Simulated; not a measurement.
# Lu: what a guessed cell relaxes into

Where does this trial cell of Lu go when cell and atoms are let free?

This is Lu in the diamond structure; at room conditions it is hcp.

Computed with an electronic-structure code (DFT PBE, scalar-relativistic, plane waves, PAW, unless a step's input says otherwise).

1 further run of the same task is left out (it didn't finish).

## Step 1: The system as given

It takes space group Fd-3m (No. 227, cubic). The conventional cell has a = 7.045 Å, b = 7.045 Å, c = 7.045 Å, α = 90.00°, β = 90.00°, γ = 90.00°. Lu (site symmetry -43m) has 4 Lu at 3.05 Å in its first shell of neighbours.

Structure file:

```
Lu
1.0
     0.00000    3.52267    3.52267
     3.52267    0.00000    3.52267
     3.52267    3.52267    0.00000
Lu
2
Direct
  0.00000 0.00000 0.00000
  0.25000 0.25000 0.25000
```

The cell is invented: random cell by space group and Wyckoff sites (Fd-3m, No. 227). Lengths come from tabulated atomic sizes and are only a guess.

## Step 2: The guess as it stands, on a coarse mesh

input.yaml reads:

```yaml
crystal:
  lattice:
    - [0.0, 3.52266681, 3.52266681]
    - [3.52266681, 0.0, 3.52266681]
    - [3.52266681, 3.52266681, 0.0]
  atoms:
    - { symbol: Lu, position: [0.0, 0.0, 0.0] }
    - { symbol: Lu, position: [0.25, 0.25, 0.25] }
basis:
  ecutwfc: 420
kpoints:
  mp_grid: { grid: [4, 4, 4] }
hamiltonian:
  xc: pbe
scf:
  occupations: { method: gaussian, width: 0.1 }
  lower_state_search: "off"
output:
  forces: true
  stress: true
  eigenvalues: true
```

Run with:

```console
dft run input.yaml --threads 1 --pin off --max-ram 2560MiB --backend cpu --events-out ev --progress --plain --runs-dir out
```

Output, cut to the lines that bear on the results:

```text
Warning: RAYON_NUM_THREADS=1 ignored (pool sized by the plan → 1); use --threads N
band count auto-derived: 31 (N_el = 50.0; filled up to band 25; 30 by the electrons, moments and atoms)
[...]
Pseudopotentials: kind: paw
Pseudopotential: Lu, paw, valence charge 25, recommended cutoff 420 eV (normal), Lu.paw
Functional definition: PBE
[...]
Crystal: 2 atoms, lattice volume = 87.427 Å³
Basis set: ecut = 420 eV, 1687 PW (Γ), exchange–correlation on 72×72×72 points (8 copies of the dense FFT grid, shifted against one another)
Bands: 31, of which v1, the nominal top of the filled ones, is band 25 counted from 1 (24 counted from 0)
Symmetry: 48 space group operations
Space group: Fd-3m (ITA 227), of the structure as read, at distance tolerance 4.4e-5 Å
k-points: 8 of 64
[...]
SCF iter   1: F=—  HF=-29460.755067 eV  |F-HF|=—  |Δ(HF+E_count)|=         —  Δρ=3.53e-3  dr2=8.57e-3  ethr=1.77e-3  ⟨swp⟩=5.6  Hψ=1043  notcnv=0
[...]
SCF iter   7: F=-29460.751151 eV  HF=-29460.751151 eV  |F-HF|=1.02e-8  |Δ(HF+E_count)|=   2.33e-7  Δρ=2.07e-6  dr2=6.06e-9  ethr=2.00e-10  ⟨swp⟩=11.5  Hψ=1595  notcnv=0
[...]
SCF converged after 7 iterations
Free energy (F): -29460.751151 eV
[...]
E sigma→0 (E₀):  -29460.736957 eV
Entropy (-TS):   -0.028387 eV (-14.193 meV/atom)
Fermi energy:    8.004769 eV
[...]
--- Forces (eV/Å), atoms counted from 1 ---
  atom   1  Lu     0.00000000     0.00000000     0.00000000
  atom   2  Lu     0.00000000     0.00000000     0.00000000
[...]
--- Stress (GPa, compression-positive) ---
        2.257926      -0.000000      -0.000000
        0.000000       2.257926      -0.000000
       -0.000000       0.000000       2.257926
  P = ⅓ Tr σ = 2.2579 GPa (22.579 kbar)
--- Band table (eV; the first three rows and the last of 8) ---
[...]
```

Wall time 3.8 s (1 thread of Intel Xeon at 2.50GHz (Skylake/Cascade Lake), shared host); peak memory 0.35 GiB.

Read-out: pressure 2.3 GPa, largest force 0.00 eV/Å, gap on this mesh none (metal). A cheap, loose relaxation comes first.

## Step 3: Rough relaxation on the coarse mesh

Changes to input.yaml since step 2:

```diff
@@ -21 +21,6 @@
   eigenvalues: true
+relax:
+  adjacent_minimum: "off"
+  f_tol: 0.04
+  max_steps: 70
+  cell: { stress_tol: 0.4 }
```

Run with:

```console
dft run input.yaml --threads 1 --pin off --max-ram 2560MiB --backend cpu --events-out ev --progress --plain --runs-dir out
```

Output:

```text
Warning: RAYON_NUM_THREADS=1 ignored (pool sized by the plan → 1); use --threads N
band count auto-derived: 31 (N_el = 50.0; filled up to band 25; 30 by the electrons, moments and atoms)
Engine: dft, x86_64-unknown-linux-gnu
[... 3 set-up lines as earlier in the session ...]
  parameter kappa = 0.804
  parameter beta = 0.06672455060314922
  exchange = pbe_x(kappa = kappa, mu = beta*pi^2/3)
  correlation = pbe_c(beta = beta)
Crystal: 2 atoms, lattice volume = 87.427 Å³
Basis set: ecut = 420 eV, 1687 PW (Γ), exchange–correlation on 72×72×72 points (8 copies of the dense FFT grid, shifted against one another)
Bands: 31, of which v1, the nominal top of the filled ones, is band 25 counted from 1 (24 counted from 0)
[... 2 set-up lines as earlier in the session ...]
k-points: 8 of 64
Non-local potential: Lu, projectors of the file, l = 0: 3, l = 1: 2, l = 2: 2, l = 3: 3
PAW form: soft (Blöchl's): semilocal exchange-correlation on the pseudo side does not see the compensation charge
PAW one-centre angular grid: Lu, 590 points (default); XC on 64 Gauss nodes
Initial density: superposition of atomic densities (neutral atoms: chi_scale 0, normalization atom), corrected by the library's trained network
Initial wavefunctions: pseudopotential atomic-orbital guess
Functional: x = pbe(κ = 0.804, μ = 0.2195149727645171), c = pbe(β = 0.06672455060314922)
SCF iter   1: F=—  HF=-29460.755067 eV  |F-HF|=—  |Δ(HF+E_count)|=         —  Δρ=3.53e-3  dr2=8.57e-3  ethr=1.77e-3  ⟨swp⟩=5.6  Hψ=1043  notcnv=0
preconditioner: auto → LDOS  [insulator: Δε(μ)=0.100 eV  Ē_g=12.197 eV  σ=0.100 eV  W_gap=0.51  n_scr=14 (ndim 8)  ℏωp=26.9 eV  f_vac=0.071  D(μ)=5.90/eV (n_scr^D=58)  ε∞_Penn≈5.9  β→1.0]
SCF iter   2: F=—  HF=-29460.768927 eV  |F-HF|=—  |Δ(HF+E_count)|=   1.39e-2  Δρ=4.09e-3  dr2=1.10e-2  ethr=1.71e-5  ⟨swp⟩=4.0  Hψ=824  notcnv=0  defer=8
SCF iter   3: F=—  HF=-29460.751456 eV  |F-HF|=—  |Δ(HF+E_count)|=   1.75e-2  Δρ=1.38e-3  dr2=1.27e-3  ethr=1.71e-5  ⟨swp⟩=3.0  Hψ=599  notcnv=0  defer=8
SCF iter   4: F=—  HF=-29460.751151 eV  |F-HF|=—  |Δ(HF+E_count)|=   3.05e-4  Δρ=3.14e-4  dr2=8.55e-5  ethr=2.53e-6  ⟨swp⟩=3.5  Hψ=697  notcnv=0  defer=2
SCF iter   5: F=—  HF=-29460.751154 eV  |F-HF|=—  |Δ(HF+E_count)|=   3.54e-6  Δρ=5.95e-5  dr2=3.45e-6  ethr=1.71e-7  ⟨swp⟩=2.5  Hψ=496  notcnv=0  defer=3
SCF iter   6: F=—  HF=-29460.751151 eV  |F-HF|=—  |Δ(HF+E_count)|=   3.24e-6  Δρ=1.17e-5  dr2=1.16e-7  ethr=6.89e-9  ⟨swp⟩=3.0  Hψ=622  notcnv=0  defer=3
SCF iter   7: F=-29460.751151 eV  HF=-29460.751151 eV  |F-HF|=1.02e-8  |Δ(HF+E_count)|=   2.33e-7  Δρ=2.07e-6  dr2=6.06e-9  ethr=2.00e-10  ⟨swp⟩=11.5  Hψ=1595  notcnv=0
SCF 1 converged in 7 iterations: F = -29460.751151 eV  dr2 = 6.06e-9
relax step   1: F+E_penalty+E_count = -29460.75115087 eV  Δ(F+E_penalty+E_count) = +0.000e0 eV  max|allowed force component| = 2.891e-19 eV/Å  Δτ_max = 0.0000 Å  P = +2.258 GPa  Ω = 87.427 Å³  (7 SCF iters, dr2 threshold 1.00e-7 eV, accepted)
Crystal: 2 atoms, lattice volume = 95.270 Å³
Basis set: ecut = 420 eV, 1837 PW (Γ), exchange–correlation on 72×72×72 points (8 copies of the dense FFT grid, shifted against one another)
Initial density: handed on by an earlier stage of this run
Initial wavefunctions: those handed on with the density
iter 1 solved again at ethr=3.35e-6 eV; its pass at ethr=3.10e-3 eV (dr2=1.67e-3 eV) is discarded
SCF iter   1: F=—  HF=-29460.829372 eV  |F-HF|=—  |Δ(HF+E_count)|=         —  Δρ=1.69e-3  dr2=9.86e-4  ethr=3.35e-6  ⟨swp⟩=3.4  Hψ=2187  notcnv=0
preconditioner: auto → LDOS  [insulator: Δε(μ)=0.240 eV  Ē_g=6.298 eV  σ=0.100 eV  W_gap=0.84  n_scr=14 (ndim 8)  ℏωp=22.2 eV  f_vac=0.065  D(μ)=3.95/eV (n_scr^D=26)  ε∞_Penn≈13.4  β→1.0]
SCF iter   2: F=—  HF=-29460.830824 eV  |F-HF|=—  |Δ(HF+E_count)|=   1.45e-3  Δρ=1.50e-3  dr2=1.42e-3  ethr=1.97e-6  ⟨swp⟩=3.8  Hψ=681  notcnv=0  recentre
SCF iter   3: F=—  HF=-29460.829095 eV  |F-HF|=—  |Δ(HF+E_count)|=   1.73e-3  Δρ=6.60e-4  dr2=1.67e-4  ethr=1.97e-6  ⟨swp⟩=3.2  Hψ=691  notcnv=0
SCF iter   4: F=—  HF=-29460.829027 eV  |F-HF|=—  |Δ(HF+E_count)|=   6.81e-5  Δρ=6.84e-5  dr2=5.88e-6  ethr=3.35e-7  ⟨swp⟩=3.4  Hψ=668  notcnv=0
SCF iter   5: F=—  HF=-29460.829030 eV  |F-HF|=—  |Δ(HF+E_count)|=   2.65e-6  Δρ=2.54e-5  dr2=5.25e-7  ethr=1.18e-8  ⟨swp⟩=2.8  Hψ=454  notcnv=0
SCF iter   6: F=-29460.829029 eV  HF=-29460.829030 eV  |F-HF|=2.53e-8  |Δ(HF+E_count)|=   7.20e-8  Δρ=7.26e-6  dr2=8.99e-8  ethr=4.00e-10  ⟨swp⟩=10.2  Hψ=1572  notcnv=0
SCF 2 converged in 6 iterations: F = -29460.829029 eV  dr2 = 8.99e-8
relax step   2: F+E_penalty+E_count = -29460.82902950 eV  Δ(F+E_penalty+E_count) = -7.788e-2 eV  max|allowed force component| = 1.388e-17 eV/Å  Δτ_max = 0.0000 Å  P = +0.925 GPa  Ω = 95.270 Å³  energy of the carried Pulay correction = -1.373e-3 eV  (6 SCF iters, dr2 threshold 2.00e-7 eV, accepted)
Crystal: 2 atoms, lattice volume = 101.583 Å³
Basis set: ecut = 420 eV, 1989 PW (Γ), exchange–correlation on 72×72×72 points (8 copies of the dense FFT grid, shifted against one another)
iter 1 solved again at ethr=8.53e-7 eV; its pass at ethr=3.10e-3 eV (dr2=4.27e-4 eV) is discarded
SCF iter   1: F=—  HF=-29460.843207 eV  |F-HF|=—  |Δ(HF+E_count)|=         —  Δρ=8.48e-4  dr2=3.53e-4  ethr=8.53e-7  ⟨swp⟩=4.0  Hψ=2220  notcnv=0
preconditioner: auto → LDOS  [insulator: Δε(μ)=0.176 eV  Ē_g=6.290 eV  σ=0.100 eV  W_gap=0.73  n_scr=26 (ndim 8)  ℏωp=21.5 eV  f_vac=0.094  D(μ)=4.17/eV (n_scr^D=26)  ε∞_Penn≈12.7  β→1.0]
SCF iter   2: F=—  HF=-29460.843709 eV  |F-HF|=—  |Δ(HF+E_count)|=   5.02e-4  Δρ=8.71e-4  dr2=5.22e-4  ethr=7.07e-7  ⟨swp⟩=3.1  Hψ=650  notcnv=0  recentre
SCF iter   3: F=—  HF=-29460.843050 eV  |F-HF|=—  |Δ(HF+E_count)|=   6.59e-4  Δρ=3.05e-4  dr2=4.44e-5  ethr=7.07e-7  ⟨swp⟩=3.0  Hψ=605  notcnv=0
SCF iter   4: F=—  HF=-29460.843023 eV  |F-HF|=—  |Δ(HF+E_count)|=   2.67e-5  Δρ=3.22e-5  dr2=7.76e-7  ethr=8.88e-8  ⟨swp⟩=3.1  Hψ=689  notcnv=0  defer=1
SCF iter   5: F=-29460.843024 eV  HF=-29460.843024 eV  |F-HF|=4.62e-8  |Δ(HF+E_count)|=   5.47e-7  Δρ=1.00e-5  dr2=9.24e-8  ethr=4.00e-10  ⟨swp⟩=10.8  Hψ=1709  notcnv=0
SCF 3 converged in 5 iterations: F = -29460.843024 eV  dr2 = 9.24e-8
relax step   3: F+E_penalty+E_count = -29460.84302390 eV  Δ(F+E_penalty+E_count) = -1.399e-2 eV  max|allowed force component| = 1.619e-17 eV/Å  Δτ_max = 0.0000 Å  P = -0.129 GPa  Ω = 101.583 Å³  energy of the carried Pulay correction = -2.397e-3 eV  (5 SCF iters, dr2 threshold 2.00e-7 eV, accepted)
Initial wavefunctions: pseudopotential atomic-orbital guess (no wavefunctions were taken with the density)
iter 1 solved again at ethr=9.22e-8 eV; its pass at ethr=3.10e-3 eV (dr2=4.61e-5 eV) is discarded
SCF iter   1: F=—  HF=-29460.846284 eV  |F-HF|=—  |Δ(HF+E_count)|=         —  Δρ=2.56e-4  dr2=7.73e-6  ethr=9.22e-8  ⟨swp⟩=5.6  Hψ=2126  notcnv=0
preconditioner: auto → LDOS  [insulator: Δε(μ)=0.174 eV  Ē_g=6.271 eV  σ=0.100 eV  W_gap=0.72  n_scr=26 (ndim 8)  ℏωp=21.5 eV  f_vac=0.095  D(μ)=4.19/eV (n_scr^D=26)  ε∞_Penn≈12.7  β→1.0]
SCF iter   2: F=—  HF=-29460.846554 eV  |F-HF|=—  |Δ(HF+E_count)|=   2.70e-4  Δρ=1.91e-4  dr2=2.36e-5  ethr=1.55e-8  ⟨swp⟩=3.6  Hψ=670  notcnv=0
SCF iter   3: F=—  HF=-29460.846508 eV  |F-HF|=—  |Δ(HF+E_count)|=   4.58e-5  Δρ=5.78e-5  dr2=2.82e-6  ethr=1.55e-8  ⟨swp⟩=3.5  Hψ=627  notcnv=0
SCF iter   4: F=—  HF=-29460.846504 eV  |F-HF|=—  |Δ(HF+E_count)|=   4.37e-6  Δρ=5.13e-6  dr2=7.31e-9  ethr=5.64e-9  ⟨swp⟩=3.5  Hψ=586  notcnv=0
SCF iter   5: F=—  HF=-29460.846504 eV  |F-HF|=—  |Δ(HF+E_count)|=   2.29e-8  Δρ=8.89e-7  dr2=5.11e-10  ethr=2.56e-12  ⟨swp⟩=8.6  Hψ=1632  notcnv=0
SCF iter   6: F=-29460.846504 eV  HF=-29460.846504 eV  |F-HF|=3.64e-12  |Δ(HF+E_count)|=  8.95e-10  Δρ=1.75e-7  dr2=3.97e-11  ethr=1.02e-12  ⟨swp⟩=5.5  Hψ=1090  notcnv=0
SCF 4 converged in 6 iterations: F = -29460.846504 eV  dr2 = 3.97e-11
relax step   4: F+E_penalty+E_count = -29460.84650358 eV  Δ(F+E_penalty+E_count) = -3.480e-3 eV  max|allowed force component| = 1.272e-17 eV/Å  Δτ_max = 0.0000 Å  P = -0.109 GPa  Ω = 101.583 Å³  stress off target by 1.09e-1 GPa  SCF on the basis re-selected at this cell (its energy is not comparable with the rows above)  (6 SCF iters)
basis re-selected at this cell: Δ(F+E_penalty+E_count) = -3.480e-3 eV, ΔP = +0.020 GPa vs the last step (what re-selecting the basis moved, of the pressure what is left beyond the Pulay correction that the steps carried, after the strain that the cell walked since its last selection, with what the two solves' SCF thresholds leave and, on support functions, any second-order correction that the steps lacked; it is no measure of the basis error at this ecutwfc). This SCF's stress stands 1.09e-1 GPa from its target on what of the cell is left free (relax.cell.stress_tol is 4.00e-1 GPa) and its largest allowed force component is 1.27e-17 eV/Å (relax.f_tol is 4.00e-2 eV/Å): within both
SCF converged after 6 iterations
Free energy (F): -29460.846504 eV
Harris-Foulkes:  -29460.846504 eV  (|F-HF|=3.64e-12)
Internal energy: -29460.825570 eV  (E = F + TS)
E sigma→0 (E₀):  -29460.836037 eV
Entropy (-TS):   -0.020934 eV (-10.467 meV/atom)
Fermi energy:    6.554638 eV
--- Per-component energies (eV) ---
  E_band       = -407.098384
  E_kinetic    = 825.667874
  E_local      = -16853.700942  (includes V_loc(G=0)·N_el)
  E_nonlocal   = 1158.723401
  E_hartree    = 7133.770149
  E_xc         = -429.516246
  E_vxc        = -507.449289  (∫ρ·V_xc dr)
  E_paw        = -14750.377743  (= ΣΔE_a)
  E_vpaw       = 702.120722  (= ΣTr[D̂ρ^β])
  E_aug_tail   = 0.000074  (compensation charges beyond the density's cutoff)
  E_ewald      = -6545.392137
  E_smearing   = -0.020934  (= −TS)
  E_closure    = -0.000000  (closes the sum)
  Σ components = -29460.846504   (vs F -29460.846504, Δ=0.00e0)
--- Forces (eV/Å), atoms counted from 1 ---
  atom   1  Lu    -0.00000000    -0.00000000     0.00000000
  atom   2  Lu     0.00000000     0.00000000     0.00000000
  max |Σ_I F_I| component: 1.16e-17 eV/Å
--- Stress (GPa, compression-positive) ---
       -0.108913       0.000000       0.000000
        0.000000      -0.108913       0.000000
       -0.000000       0.000000      -0.108913
  P = ⅓ Tr σ = -0.1089 GPa (-1.089 kbar)
--- Band table (eV; the first three rows and the last of 8) ---
  k-point 0: bands = ["-50.6348", "-50.5835", "-21.3987", "-21.3987", "-21.3987", "-21.1335", "-21.1335", "-21.1335", "0.5989", "0.6362", "0.6362", "0.6362", "0.6506", "0.6506", "0.6506", "0.6835", "0.6835", "0.6835", "0.6995", "0.6995", "0.6995", "0.7069", "2.1626", "6.9802", "6.9802", "7.0373", "7.0373", "7.0373", "8.4103", "8.4103", "8.4103"]
  k-point 1: bands = ["-50.6294", "-50.5889", "-21.4122", "-21.4122", "-21.3931", "-21.1414", "-21.1197", "-21.1197", "0.6092", "0.6363", "0.6363", "0.6368", "0.6487", "0.6571", "0.6571", "0.6768", "0.6768", "0.6818", "0.6960", "0.6960", "0.6990", "0.7029", "2.7340", "6.6773", "6.7789", "6.7789", "7.3434", "7.4073", "7.4073", "8.5149", "8.5149"]
  k-point 2: bands = ["-50.6220", "-50.5963", "-21.4246", "-21.4246", "-21.3874", "-21.1495", "-21.1071", "-21.1071", "0.6205", "0.6375", "0.6451", "0.6451", "0.6459", "0.6487", "0.6487", "0.6785", "0.6810", "0.6810", "0.6879", "0.6879", "0.6985", "0.6992", "3.7071", "5.6171", "6.8401", "6.9062", "6.9062", "7.2416", "7.2416", "9.0945", "9.0945"]
  k-point 7: bands = ["-50.6092", "-50.6092", "-21.4512", "-21.4512", "-21.2685", "-21.2685", "-21.0810", "-21.0810", "0.6300", "0.6300", "0.6445", "0.6445", "0.6521", "0.6521", "0.6661", "0.6661", "0.6755", "0.6755", "0.6857", "0.6857", "0.6968", "0.6968", "5.0802", "5.0802", "6.0929", "6.0929", "7.5669", "7.5669", "7.8659", "7.8659", "9.8493"]
--- Relaxed structure (3 steps of the walk, 3 accepted, 1 SCFs on fresh bases) ---
  F+E_penalty+E_count = -29460.84650358 eV   max|allowed force component| = 1.272e-17 eV/Å   (the final SCF, on the basis selected at the relaxed cell)
  cell:  # Å, volume = 101.5829 Å³
    - [-9.760822050515613e-34, 3.7033677889311143, 3.7033677889311143]
    - [3.7033677889311143, -3.561983511746073e-33, 3.7033677889311143]
    - [3.7033677889311143, 3.7033677889311143, 1.5668269001153944e-33]
  atoms:
    - { symbol: Lu, position: [-1.3668124522307827e-35, -6.834062261153914e-35, 3.18922905520516e-35] }
    - { symbol: Lu, position: [0.25, 0.25, 0.25] }
```

It took 16 s on 1 thread of Intel Xeon at 2.50GHz (Skylake/Cascade Lake), shared host; peak memory 0.37 GiB.

The steps of the relaxation:

| step | energy from step 1 (eV/cell) | largest force component (eV/Å) | pressure (GPa) | volume (Å³) |
| --- | --- | --- | --- | --- |
| 1 | 0.0000 | 0.0000 | 2.26 | 87.43 |
| 2 | -0.0779 | 0.0000 | 0.92 | 95.27 |
| 3 | -0.0919 | 0.0000 | -0.13 | 101.58 |
| 4 | -0.0954 | 0.0000 | -0.11 | 101.58 |

Step 1 is the start. Step 4 repeats the geometry before it on a plane-wave basis chosen anew for that cell, so its energy need not be comparable with the rows above.

Lengths and angles in the start's conventional setting:

|  | before | after | change |
| --- | --- | --- | --- |
| a (Å) | 7.045 | 7.407 | +5.1 % |
| b (Å) | 7.045 | 7.407 | +5.1 % |
| c (Å) | 7.045 | 7.407 | +5.1 % |
| volume (Å³/atom) | 43.71 | 50.79 | +16.2 % |
| shortest distance (Å) | 3.051 | 3.207 | +5.1 % |
| space group (0.01 Å) | Fd-3m | Fd-3m | same |

Forces and stress were held to the start's 48 operations: a distortion of lower symmetry was not tested.

(Continued in part 2 of 2.)
